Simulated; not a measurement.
# LiAuS2 (NaFeO2 type): one cell, many starting occupations (series 2), part 2 of 2

Task: map the metastable states of LiAuS2 (NaFeO2 type) by varying the start. Cell and atoms stay fixed. The cell was built by placing the elements on the sites of a structure type; the runs don't test whether it is the stable form.

DFT LDA+U (U_eff = 1 eV on Au d, around-mean-field double counting), plane waves, PAW, no spin–orbit coupling unless a run says so. Earlier steps stand in the parts before.

**5. Random orbitals: fully mixed, one electron more**

Contents of input.yaml:

```yaml
crystal:
  lattice:
    - [1.90837258, 1.10179942, 6.9281207]
    - [-1.90837258, -1.10179943, 13.8562414]
    - [0.0, -4.4071977, 13.8562414]
  atoms:
    - { symbol: Li, position: [0.5, 0.5, 0.0] }
    - { symbol: Au, position: [0.0, 0.0, 0.0], spin: 1.0 }
    - { symbol: S, position: [0.2667, 0.2667, 0.0] }
    - { symbol: S, position: [0.7333, 0.7333, 0.0] }
    - { symbol: Li, position: [0.5, 0.5, 0.5] }
    - { symbol: Au, position: [0.0, 0.0, 0.5], spin: -1.0 }
    - { symbol: S, position: [0.2667, 0.2667, 0.5] }
    - { symbol: S, position: [0.7333, 0.7333, 0.5] }
basis:
  ecutwfc: 420
  ecutrho_ratio: 4
kpoints:
  mp_grid: { grid: [6, 6, 6] }
hamiltonian:
  xc: lda
  hubbard:
    sites:
      - { site: 1, l: d, u_eff: 1.0, starting_ns: [{ spin: up, occupation_matrix: s1up }, { spin: down, occupation_matrix: s1down }] }
      - { site: 5, l: d, u_eff: 1.0, starting_ns: [{ spin: up, occupation_matrix: s5up }, { spin: down, occupation_matrix: s5down }] }
    double_counting: amf
    occupation_matrices:
      s1up:
        matrix:
          - [0.97, 0.0, 0.0, 0.0, 0.0]
          - [0.0, 0.97, 0.0, 0.0, 0.0]
          - [0.0, 0.0, 0.97, 0.0, 0.0]
          - [0.0, 0.0, 0.0, 0.97, 0.0]
          - [0.0, 0.0, 0.0, 0.0, 0.97]
      s1down:
        matrix:
          - [0.95398, 0.09733, 0.04559, 0.05791, 0.00739]
          - [0.09733, 0.37852, -0.27702, -0.35189, -0.04492]
          - [0.04559, -0.27702, 0.84026, -0.16481, -0.02104]
          - [0.05791, -0.35189, -0.16481, 0.76065, -0.02673]
          - [0.00739, -0.04492, -0.02104, -0.02673, 0.96659]
      s5up:
        matrix:
          - [0.91051, 0.16419, 0.15943, 0.02142, 0.0119]
          - [0.16419, 0.51684, -0.44002, -0.05911, -0.03284]
          - [0.15943, -0.44002, 0.54273, -0.05739, -0.03189]
          - [0.02142, -0.05911, -0.05739, 0.96229, -0.00428]
          - [0.0119, -0.03284, -0.03189, -0.00428, 0.96762]
      s5down:
        matrix:
          - [0.97, 0.0, 0.0, 0.0, 0.0]
          - [0.0, 0.97, 0.0, 0.0, 0.0]
          - [0.0, 0.0, 0.97, 0.0, 0.0]
          - [0.0, 0.0, 0.0, 0.97, 0.0]
          - [0.0, 0.0, 0.0, 0.0, 0.97]
    ns_hold: { iters: 12 }
scf:
  occupations: { method: gaussian, width: 0.05 }
  lower_state_search: "off"
  max_iter: 150
output:
  forces: true
  stress: true
  eigenvalues: true
  populations: true
  hubbard: { sites: [{ site: 1, l: d }, { site: 5, l: d }] }
magnetization:
  spin_polarized: true
```

The typed matrices put 0.97 on the chosen orbitals and 0.02 on the others, and are held for 12 cycles.

The run is started by

```console
$ dft run input.yaml --threads 4 --pin off --max-ram 6144MiB --backend cpu --events-out ev --progress --plain --runs-dir out
```

The program printed, shortened:

```text
Warning: crystal.symmetry: narrowed to the stabiliser of the occupation matrices — unitary ops 4 → 2, anti-unitary 4 → 0; lowered by the specified shells (site 1, l: d), (site 5, l: d); largest admitted image defect 4.4e-16, smallest excluded 3.0e-1 — at a splitting's scale: the group the [...]
Warning: RAYON_NUM_THREADS=4 ignored (pool sized by the plan → 4); use --threads N
Li: projections on atomic orbitals take those of the free atom 1s2 2s1, of charge +0.00 (hamiltonian.pseudopotentials.projection_atoms); the dataset's partial waves leave at most 8.9e-11 of an orbital's norm unspanned inside its sphere
Au: projections on atomic orbitals take those of the free atom [Kr 4d10 4f14] 5s2 5p6 5d10 6s1, of charge +0.00 (hamiltonian.pseudopotentials.projection_atoms); the dataset's partial waves leave at most 9.9e-5 of an orbital's norm unspanned inside its sphere
S: projections on atomic orbitals take those of the free atom [Ne] 3s2 3p4, of charge +0.00 (hamiltonian.pseudopotentials.projection_atoms); the dataset's partial waves leave at most 1.6e-7 of an orbital's norm unspanned inside its sphere
[...]
Pseudopotentials: kind: paw
Pseudopotential: Li, paw, valence charge 3, recommended cutoff 420 eV (normal), Li.paw
Pseudopotential: Au, paw, valence charge 19, recommended cutoff 420 eV (normal), Au.paw
[...]
WARN: the starting moments were not kept: the SCF closed with an absolute magnetisation of 1.2e-5 μB, where they sum to 2 μB in size (2 sites). That is at most 0.1 of that sum. Measured as dr2_m measures the in/out step, that magnetisation stands 1.2e-11 eV from none, at or under the [...]
WARN: hamiltonian.hubbard: on 2 of 4 specified blocks the occupation matrix of this SCF's result fails the test of the specified filling. At site 1 ↓ (sites count from 0 in the list of atoms of the cell that this SCF solves) the least filled combination of the orbitals specified full has [...]
  Au1 d_5D dn     Tr n = 4.7119  λ = 0.865 0.871 0.991 0.992 0.993  [xz 0.48 (Eg 1.00) Eg(1.00)/Ag(1.00) | yz 0.48 (Eg 1.00) Eg(1.00)/Bg(1.00) | xy 0.48 (T2g 1.00) Eg(1.00)/Ag(1.00) | x2-y2 0.48 (T2g 1.00) Eg(1.00)/Bg(1.00) | z2 1.00 (T2g 1.00) A1g(1.00)/Ag(1.00)]
  specified occupation → Au1 d_5D up: matrix, ‖Δ‖_F = 0.1488, Tr Δ = +0.1381, displaced = 0.1344, d_λ = 0.1488; orbital distance = 0.0000
  specified occupation → Au1 d_5D dn: matrix, ‖Δ‖_F = 0.9383, Tr Δ = -0.8119, displaced = 0.5685, d_λ = 0.8520; orbital distance = 1.2041
  Au5 d_5D: site group D3d (-3m); on the run's cell C2h (2/m)
  Au5 d_5D up     Tr n = 4.7119  λ = 0.865 0.871 0.991 0.992 0.993  [xz 0.48 (Eg 1.00) Eg(1.00)/Ag(1.00) | yz 0.48 (Eg 1.00) Eg(1.00)/Bg(1.00) | xy 0.48 (T2g 1.00) Eg(1.00)/Ag(1.00) | x2-y2 0.48 (T2g 1.00) Eg(1.00)/Bg(1.00) | z2 1.00 (T2g 1.00) A1g(1.00)/Ag(1.00)]
  Au5 d_5D dn     Tr n = 4.7119  λ = 0.865 0.871 0.991 0.992 0.993  [xz 0.48 (Eg 1.00) Eg(1.00)/Ag(1.00) | yz 0.48 (Eg 1.00) Eg(1.00)/Bg(1.00) | xy 0.48 (T2g 1.00) Eg(1.00)/Ag(1.00) | x2-y2 0.48 (T2g 1.00) Eg(1.00)/Bg(1.00) | z2 1.00 (T2g 1.00) A1g(1.00)/Ag(1.00)]
  specified occupation → Au5 d_5D up: matrix, ‖Δ‖_F = 0.9187, Tr Δ = -0.8119, displaced = 0.5497, d_λ = 0.8520; orbital distance = 1.0161
  specified occupation → Au5 d_5D dn: matrix, ‖Δ‖_F = 0.1488, Tr Δ = +0.1381, displaced = 0.1344, d_λ = 0.1488; orbital distance = 0.0000
  Tr n, λ and their labels are of the run-group-symmetrised matrices; stabiliser: 16 of 16 elements of G0×{1,Θ} (closed), max defect 2.4e-6 at τ = 2.5e-5
```

Wall time 36 s (4 threads of Intel Xeon 6975P-C (Granite Rapids), shared host); peak memory 1.9 GiB.

Result: no gap, pressure -9.8 GPa, no moment over 0.05 μB in any sphere, largest force component 0.38 eV/Å, 2 symmetry operations imposed. The program reports that the typed filling wasn't kept.

The shells' filling, with natural orbitals sorted by occupation:

```tsv
shell	channel	electrons	over 0.8	0.2 to 0.8	under 0.2
Au 5d (atom 2)	up	4.71	5	0	0
Au 5d (atom 2)	down	4.71	5	0	0
```

**6. Random orbitals: drawn by pairs, first filling**

Changes to input.yaml since step 5:

```diff
@@ -7,3 +7,3 @@
     - { symbol: Li, position: [0.5, 0.5, 0.0] }
-    - { symbol: Au, position: [0.0, 0.0, 0.0], spin: 1.0 }
+    - { symbol: Au, position: [0.0, 0.0, 0.0], spin: 2.0 }
     - { symbol: S, position: [0.2667, 0.2667, 0.0] }
@@ -11,3 +11,3 @@
     - { symbol: Li, position: [0.5, 0.5, 0.5] }
-    - { symbol: Au, position: [0.0, 0.0, 0.5], spin: -1.0 }
+    - { symbol: Au, position: [0.0, 0.0, 0.5], spin: -2.0 }
     - { symbol: S, position: [0.2667, 0.2667, 0.5] }
@@ -36,14 +36,14 @@
         matrix:
-          - [0.95398, 0.09733, 0.04559, 0.05791, 0.00739]
-          - [0.09733, 0.37852, -0.27702, -0.35189, -0.04492]
-          - [0.04559, -0.27702, 0.84026, -0.16481, -0.02104]
-          - [0.05791, -0.35189, -0.16481, 0.76065, -0.02673]
-          - [0.00739, -0.04492, -0.02104, -0.02673, 0.96659]
+          - [0.73413, 0.0, 0.41042, 0.0, 0.0]
+          - [0.0, 0.73413, 0.0, -0.41042, 0.0]
+          - [0.41042, 0.0, 0.25587, 0.0, 0.0]
+          - [0.0, -0.41042, 0.0, 0.25587, 0.0]
+          - [0.0, 0.0, 0.0, 0.0, 0.97]
       s5up:
         matrix:
-          - [0.91051, 0.16419, 0.15943, 0.02142, 0.0119]
-          - [0.16419, 0.51684, -0.44002, -0.05911, -0.03284]
-          - [0.15943, -0.44002, 0.54273, -0.05739, -0.03189]
-          - [0.02142, -0.05911, -0.05739, 0.96229, -0.00428]
-          - [0.0119, -0.03284, -0.03189, -0.00428, 0.96762]
+          - [0.97, 0.0, 0.0, 0.0, 0.0]
+          - [0.0, 0.97, 0.0, 0.0, 0.0]
+          - [0.0, 0.0, 0.02, 0.0, 0.0]
+          - [0.0, 0.0, 0.0, 0.02, 0.0]
+          - [0.0, 0.0, 0.0, 0.0, 0.97]
       s5down:
@@ -55,3 +55,3 @@
           - [0.0, 0.0, 0.0, 0.0, 0.97]
-    ns_hold: { iters: 12 }
+    ns_hold: until_converged
 scf:
```

The typed matrices put 0.97 on the chosen orbitals and 0.02 on the others, and are held until the SCF converges, then released.

The run is started by

```console
$ dft run input.yaml --threads 4 --pin off --max-ram 6144MiB --backend cpu --events-out ev --progress --plain --runs-dir out
```

The program printed, shortened:

```text
Warning: crystal.symmetry: narrowed to the stabiliser of the occupation matrices — unitary ops 4 → 2, anti-unitary 4 → 0; lowered by the specified shells (site 1, l: d), (site 5, l: d); largest admitted image defect 4.4e-16, smallest excluded 4.1e-1 — at a splitting's scale: the group the [...]
Warning: RAYON_NUM_THREADS=4 ignored (pool sized by the plan → 4); use --threads N
Li: projections on atomic orbitals take those of the free atom 1s2 2s1, of charge +0.00 (hamiltonian.pseudopotentials.projection_atoms); the dataset's partial waves leave at most 8.9e-11 of an orbital's norm unspanned inside its sphere
Au: projections on atomic orbitals take those of the free atom [Kr 4d10 4f14] 5s2 5p6 5d10 6s1, of charge +0.00 (hamiltonian.pseudopotentials.projection_atoms); the dataset's partial waves leave at most 9.9e-5 of an orbital's norm unspanned inside its sphere
S: projections on atomic orbitals take those of the free atom [Ne] 3s2 3p4, of charge +0.00 (hamiltonian.pseudopotentials.projection_atoms); the dataset's partial waves leave at most 1.6e-7 of an orbital's norm unspanned inside its sphere
[...]
[... 3 set-up lines as earlier in the session ...]
[...]
WARN: the starting moments were not kept: the SCF closed with an absolute magnetisation of 2.7e-5 μB, where they sum to 4 μB in size (2 sites). That is at most 0.1 of that sum. Measured as dr2_m measures the in/out step, that magnetisation stands 5.1e-11 eV from none, at or under the [...]
WARN: hamiltonian.hubbard: on 2 of 4 specified blocks the occupation matrix of this SCF's result fails the test of the specified filling. At site 1 ↓ (sites count from 0 in the list of atoms of the cell that this SCF solves) the least filled combination of the orbitals specified full has [...]
  Au1 d_5D dn     Tr n = 4.7119  λ = 0.865 0.871 0.991 0.992 0.993  [xz 0.48 (Eg 1.00) Eg(1.00)/Ag(1.00) | yz 0.48 (Eg 1.00) Eg(1.00)/Bg(1.00) | xy 0.48 (T2g 1.00) Eg(1.00)/Ag(1.00) | x2-y2 0.48 (T2g 1.00) Eg(1.00)/Bg(1.00) | z2 1.00 (T2g 1.00) A1g(1.00)/Ag(1.00)]
  specified occupation → Au1 d_5D up: matrix, ‖Δ‖_F = 0.1488, Tr Δ = +0.1381, displaced = 0.1344, d_λ = 0.1488; orbital distance = 0.0000
  specified occupation → Au1 d_5D dn: matrix, ‖Δ‖_F = 1.3036, Tr Δ = -1.7619, displaced = 0.9772, d_λ = 1.2003; orbital distance = 1.4752
  Au5 d_5D: site group D3d (-3m); on the run's cell C2h (2/m)
  Au5 d_5D up     Tr n = 4.7119  λ = 0.865 0.871 0.991 0.992 0.993  [xz 0.48 (Eg 1.00) Eg(1.00)/Ag(1.00) | yz 0.48 (Eg 1.00) Eg(1.00)/Bg(1.00) | xy 0.48 (T2g 1.00) Eg(1.00)/Ag(1.00) | x2-y2 0.48 (T2g 1.00) Eg(1.00)/Bg(1.00) | z2 1.00 (T2g 1.00) A1g(1.00)/Ag(1.00)]
  Au5 d_5D dn     Tr n = 4.7119  λ = 0.865 0.871 0.991 0.992 0.993  [xz 0.48 (Eg 1.00) Eg(1.00)/Ag(1.00) | yz 0.48 (Eg 1.00) Eg(1.00)/Bg(1.00) | xy 0.48 (T2g 1.00) Eg(1.00)/Ag(1.00) | x2-y2 0.48 (T2g 1.00) Eg(1.00)/Bg(1.00) | z2 1.00 (T2g 1.00) A1g(1.00)/Ag(1.00)]
  specified occupation → Au5 d_5D up: matrix, ‖Δ‖_F = 1.2951, Tr Δ = -1.7619, displaced = 0.9841, d_λ = 1.2002; orbital distance = 1.4142
  specified occupation → Au5 d_5D dn: matrix, ‖Δ‖_F = 0.1488, Tr Δ = +0.1381, displaced = 0.1344, d_λ = 0.1488; orbital distance = 0.0000
  Tr n, λ and their labels are of the run-group-symmetrised matrices; stabiliser: 16 of 16 elements of G0×{1,Θ} (closed), max defect 3.9e-6 at τ = 3.9e-5
```

Wall time 46 s (4 threads of Intel Xeon 6975P-C (Granite Rapids), shared host); peak memory 2 GiB.

Result: no gap, pressure -9.8 GPa, no moment over 0.05 μB in any sphere, largest force component 0.38 eV/Å, 2 symmetry operations imposed. The program reports that the typed filling wasn't kept.

How the shells are filled (orbitals counted by the eigenvalues of the occupation matrices):

```tsv
shell	channel	electrons	over 0.8	0.2 to 0.8	under 0.2
Au 5d (atom 2)	up	4.71	5	0	0
Au 5d (atom 2)	down	4.71	5	0	0
```

**7. All runs side by side**

What follows sums up all 2 parts.

Energies count from the lowest free state and have the smearing extrapolated to zero.

| start | energy (meV/atom) | gap (eV) | pressure (GPa) | largest moment (μB) | SCF cycles | time |
| --- | --- | --- | --- | --- | --- | --- |
| natural orbitals of the symmetric run, filled by rank (earlier series) | 0.0 | metal | -9.8 | 0.00 | 20 | 19 s |
| random orbitals: single harmonics, first filling | 0.0 | metal | -9.8 | 0.00 | 29 | 39 s |
| random orbitals: drawn by pairs, first filling | 0.0 | metal | -9.8 | 0.00 | 31 | 46 s |
| random orbitals: fully mixed, one electron more | 0.0 | metal | -9.8 | 0.00 | 27 | 36 s |
| random orbitals: single harmonics, second filling | 0.0 | metal | -9.8 | 0.00 | 33 | 45 s |
| random orbitals: fully mixed, first filling | 0.0 | metal | -9.8 | 0.00 | 22 | 19 s |

The 6 free runs end within about 1 meV/atom of each other. Around-mean-field double counting penalises high spin, so low-spin or metallic winners can come from that choice. The lowest state found need not be the ground state, and the geometry wasn't relaxed for any of them. Spin–orbit coupling is left out.
